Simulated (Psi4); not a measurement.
# SiHOF2 (SMILES O[Si](F)F): U-revPBE/6-311+G(d,p)

What is the energy change on altering one bond length of SiHOF2 at U-revPBE/6-311+G**? 

The calculation is run with Psi4 1.11.

1 further run of the same task is left out (set aside as unsound or not needed).

## (1) Starting point

SiHOF2 has 5 atoms, charge 0, and is taken as a doublet. As SMILES, `O[Si](F)F`. The coordinates come from a PBE0-D4/def2-TZVP relaxation. This is one conformer, not always the lowest.

Bond lengths: O1–Si2 1.627 Å, Si2–F3 1.584 Å, Si2–F4 1.592 Å, O1–H5 0.959 Å. Angles: O1–Si2–F3 105.6°, O1–Si2–F4 111.0°, F3–Si2–F4 107.4°, Si2–O1–H5 118.5°.

## (2) Energy and gradient at U-revPBE/6-311+G(d,p)

f2hosi.xyz reads:

```xyz
5
F2HOSi
O      0.144800     1.087900    -0.214100
Si    -0.086900    -0.365800     0.478600
F      1.362100    -0.934000     0.772500
F     -0.797000    -1.371300    -0.531000
H     -0.623100     1.583200    -0.506000
```

run.py reads:

```python
import numpy as np
from ase.calculators.psi4 import Psi4
from ase.io import read

atoms = read('f2hosi.xyz')
calc = Psi4(atoms=atoms, method='revpbe', basis='6-311+G**', memory='1600MB', num_threads=1, charge=0, multiplicity=2, label='psi4-calc', reference='uks')
calc.psi4.set_options({'puream': True, 'e_convergence': 1e-09, 'd_convergence': 1e-08, 'scf_type': 'pk', 'dft_radial_points': 99, 'dft_spherical_points': 590, 'maxiter': 200})
atoms.calc = calc

forces = atoms.get_forces()
print(f'energy: {atoms.get_potential_energy():.6f} eV')
print('forces / eV A^-1')
print(np.round(forces, 5))
```

On the command line:

```bash
python run.py
```

psi4-calc.dat, cut to the lines that bear on the results:

```text
[...]
  Running in c1 symmetry.
[...]
  Nuclear repulsion =  177.109287461459019
[...]
  Multiplicity = 2
[...]
  Nalpha       = 21
  Nbeta        = 20
[...]
    Number of basis functions: 102
[...]
   @UKS iter   1:  -564.73482692295818   -1.11876e-01   9.86735e-03 DIIS/ADIIS
[...]
   @UKS iter  13:  -565.05539033035939   -2.72848e-12   3.12060e-09 DIIS
[...]
   @S^2 Observed:                7.515004197E-01
[...]
    Orbital Energies [Eh]
    ---------------------
    Alpha Occupied:
       1A    -65.508007     2A    -24.280292     3A    -24.279178
       4A    -18.802632     5A     -5.148764     6A     -3.555242
       7A     -3.554576     8A     -3.553488     9A     -1.126902
      10A     -1.108513    11A     -0.967901    12A     -0.553361
      13A     -0.487291    14A     -0.454265    15A     -0.423832
      16A     -0.406985    17A     -0.390565    18A     -0.379295
      19A     -0.363919    20A     -0.327638    21A     -0.218601
    Alpha Virtual:
      22A     -0.034254    23A     -0.007664    24A      0.001120
      25A      0.012431    26A      0.043152    27A      0.061589
[...]
  @UKS Final Energy:  -565.05539033035939
   => Energetics <=
    Nuclear Repulsion Energy =            177.1092874614590187
    One-Electron Energy =               -1136.4662786194257933
    Two-Electron Energy =                 445.0950734905030686
    DFT Exchange-Correlation Energy =     -50.7934726628956312
    Empirical Dispersion Energy =           0.0000000000000000
    VV10 Nonlocal Energy =                  0.0000000000000000
    Total Energy =                       -565.0553903303593870
[...]
 Multipole Moments:
 ------------------------------------------------------------------------------------
     Multipole            Electronic (a.u.)      Nuclear  (a.u.)        Total (a.u.)
 ------------------------------------------------------------------------------------
 L = 1.  Multiply by 2.5417464519 to convert [e a0] to [Debye]
 Dipole X            :          0.2594078           -1.0073125           -0.7479047
 Dipole Y            :         -2.6257159            3.2666125            0.6408966
 Dipole Z            :          0.5980581           -0.5366228            0.0614353
 Magnitude           :                                                    0.9868557
[...]
  -Total Gradient:
     Atom            X                  Y                   Z
    ------   -----------------  -----------------  -----------------
       1       -0.009874741976    -0.016104109209     0.006992971921
       2        0.016997122928    -0.009230490132    -0.024221480093
       3       -0.029323529993     0.011357843311    -0.006482765410
       4        0.014881671251     0.020476016821     0.020316182591
       5        0.007307136124    -0.006447215024     0.003433720941
[...]
```

On the terminal:

```text
energy: -15375.940351 eV
forces / eV A^-1
[[ 0.50778  0.82811 -0.35959]
 [-0.87403  0.47465  1.24552]
 [ 1.50788 -0.58404  0.33336]
 [-0.76525 -1.05292 -1.0447 ]
 [-0.37575  0.33153 -0.17657]]
```

Wall time 20 s (1 thread of Intel Xeon Platinum 8559C (Emerald Rapids), shared host); peak memory 0.75 GiB.

## (3) The distorted shape at the same level

f2hosi.xyz reads:

```xyz
5
F2HOSi
O     -0.579707     1.372003    -0.361051
Si    -0.811407    -0.081697     0.331649
F      1.362100    -0.934000     0.772500
F     -1.521507    -1.087197    -0.677951
H     -1.347607     1.867303    -0.652951
```

calc.py reads:

```python
import psi4

psi4.set_memory(1600000000)
psi4.set_num_threads(1)
psi4.set_output_file('psi4.out', False)

with open('f2hosi.xyz') as f:
    atoms = ''.join(f.readlines()[2:])
geom = psi4.geometry('0 2\n' + atoms + 'symmetry c1')

options = {'reference': 'uks', 'puream': True, 'e_convergence': 1e-09, 'd_convergence': 1e-08, 'scf_type': 'pk', 'dft_radial_points': 99, 'dft_spherical_points': 590, 'maxiter': 200}
psi4.set_options(options)

E = psi4.gradient("revpbe/6-311+G**")
print('gradient / Eh bohr^-1')
print(E.np.round(6))
for k, v in sorted(psi4.core.scalar_variables().items()):
    print(f'{k:45s} {v:18.10f}')
```

On the command line:

```bash
python calc.py
```

psi4.out, cut to the lines that bear on the results:

```text
[...]
  Running in c1 symmetry.
[...]
  Nuclear repulsion =  156.298859823564754
[...]
  Multiplicity = 2
[...]
  Nalpha       = 21
  Nbeta        = 20
[...]
    Number of basis functions: 102
[...]
   @UKS iter   1:  -564.59460666902464   -2.78689e-01   1.03120e-02 ADIIS/DIIS
[...]
   @UKS iter  15:  -564.97293169471186   -1.34150e-11   7.27944e-09 DIIS
[...]
   @S^2 Observed:                7.571415226E-01
[...]
  @UKS Final Energy:  -564.97293169471186
   => Energetics <=
    Nuclear Repulsion Energy =            156.2988598235647544
    One-Electron Energy =               -1094.8631348197368425
    Two-Electron Energy =                 424.2140028121839350
    DFT Exchange-Correlation Energy =     -50.6226595107236292
    Empirical Dispersion Energy =           0.0000000000000000
    VV10 Nonlocal Energy =                  0.0000000000000000
    Total Energy =                       -564.9729316947118605
[...]
 Multipole Moments:
 ------------------------------------------------------------------------------------
     Multipole            Electronic (a.u.)      Nuclear  (a.u.)        Total (a.u.)
 ------------------------------------------------------------------------------------
 L = 1.  Multiply by 2.5417464519 to convert [e a0] to [Debye]
 Dipole X            :         -0.4327092           -1.5377291           -1.9704383
 Dipole Y            :         -2.3078357            3.4746063            1.1667707
 Dipole Z            :          0.4073972           -0.6442066           -0.2368094
 Magnitude           :                                                    2.3021858
[...]
  -Total Gradient:
     Atom            X                  Y                   Z
    ------   -----------------  -----------------  -----------------
       1       -0.008555131023    -0.007881444183    -0.000093250694
       2       -0.065346317466     0.021573076171    -0.034046999094
       3        0.052999168189    -0.020870459623     0.010911131193
       4        0.012556388632     0.016280451948     0.015980191858
       5        0.008372187226    -0.009056566496     0.007302039238
[...]
```

On the terminal:

```text
gradient / Eh bohr^-1
[[-8.5550e-03 -7.8810e-03 -9.3000e-05]
 [-6.5346e-02  2.1573e-02 -3.4047e-02]
 [ 5.2999e-02 -2.0870e-02  1.0911e-02]
 [ 1.2556e-02  1.6280e-02  1.5980e-02]
 [ 8.3720e-03 -9.0570e-03  7.3020e-03]]
CURRENT ENERGY                                   -564.9729316947
CURRENT REFERENCE ENERGY                         -564.9729316947
DD SOLVATION ENERGY                                 0.0000000000
DFT FUNCTIONAL TOTAL ENERGY                      -564.9729316947
DFT TOTAL ENERGY                                 -564.9729316947
DFT VV10 ENERGY                                     0.0000000000
DFT XC ENERGY                                     -50.6226595107
GRID ELECTRONS ALPHA                               21.0000007856
GRID ELECTRONS BETA                                20.0000007704
GRID ELECTRONS TOTAL                               41.0000015559
NUCLEAR REPULSION ENERGY                          156.2988598236
ONE-ELECTRON ENERGY                             -1094.8631348197
PCM POLARIZATION ENERGY                             0.0000000000
PE ENERGY                                           0.0000000000
SCF ITERATION ENERGY                             -564.9729316947
SCF ITERATIONS                                     15.0000000000
SCF TOTAL ENERGY                                 -564.9729316947
TWO-ELECTRON ENERGY                               424.2140028122
XC GRID RADIAL POINTS                              99.0000000000
XC GRID SPHERICAL POINTS                          590.0000000000
XC GRID TOTAL POINTS                           284159.0000000000
```

Wall time 22 s (1 thread of Intel Xeon Platinum 8559C (Emerald Rapids), shared host); peak memory 0.71 GiB.

## (4) Summary of results

Level: U-revPBE/6-311+G**.

```
                                                          quantity          value
                                         first shape: total energy  -565.05539 Eh
                                        first shape: dipole moment         2.51 D
                   first shape: HOMO energy (highest over α and β)       -5.95 eV
                    first shape: LUMO energy (lowest over α and β)       -3.91 eV
                                                 first shape: ⟨S²⟩          0.751
                             first shape: largest force on an atom     1.669 eV/Å
                                     distorted shape: total energy  -564.97293 Eh
                                    distorted shape: dipole moment         5.85 D
               distorted shape: HOMO energy (highest over α and β)       -7.20 eV
                distorted shape: LUMO energy (lowest over α and β)       -5.74 eV
                                             distorted shape: ⟨S²⟩          0.757
                         distorted shape: largest force on an atom     3.948 eV/Å
energy change with the Si2–F3 bond stretched from 1.584 to 2.376 Å       2.244 eV
```

With the Si2–F3 bond stretched from 1.584 to 2.376 Å the energy rises by 2.24 eV (52 kcal/mol). The first shape isn't relaxed at this level, so the change isn't measured from a minimum. The largest force (first shape) is 1.67 eV/Å: the shape isn't a stationary point for this species at this level.
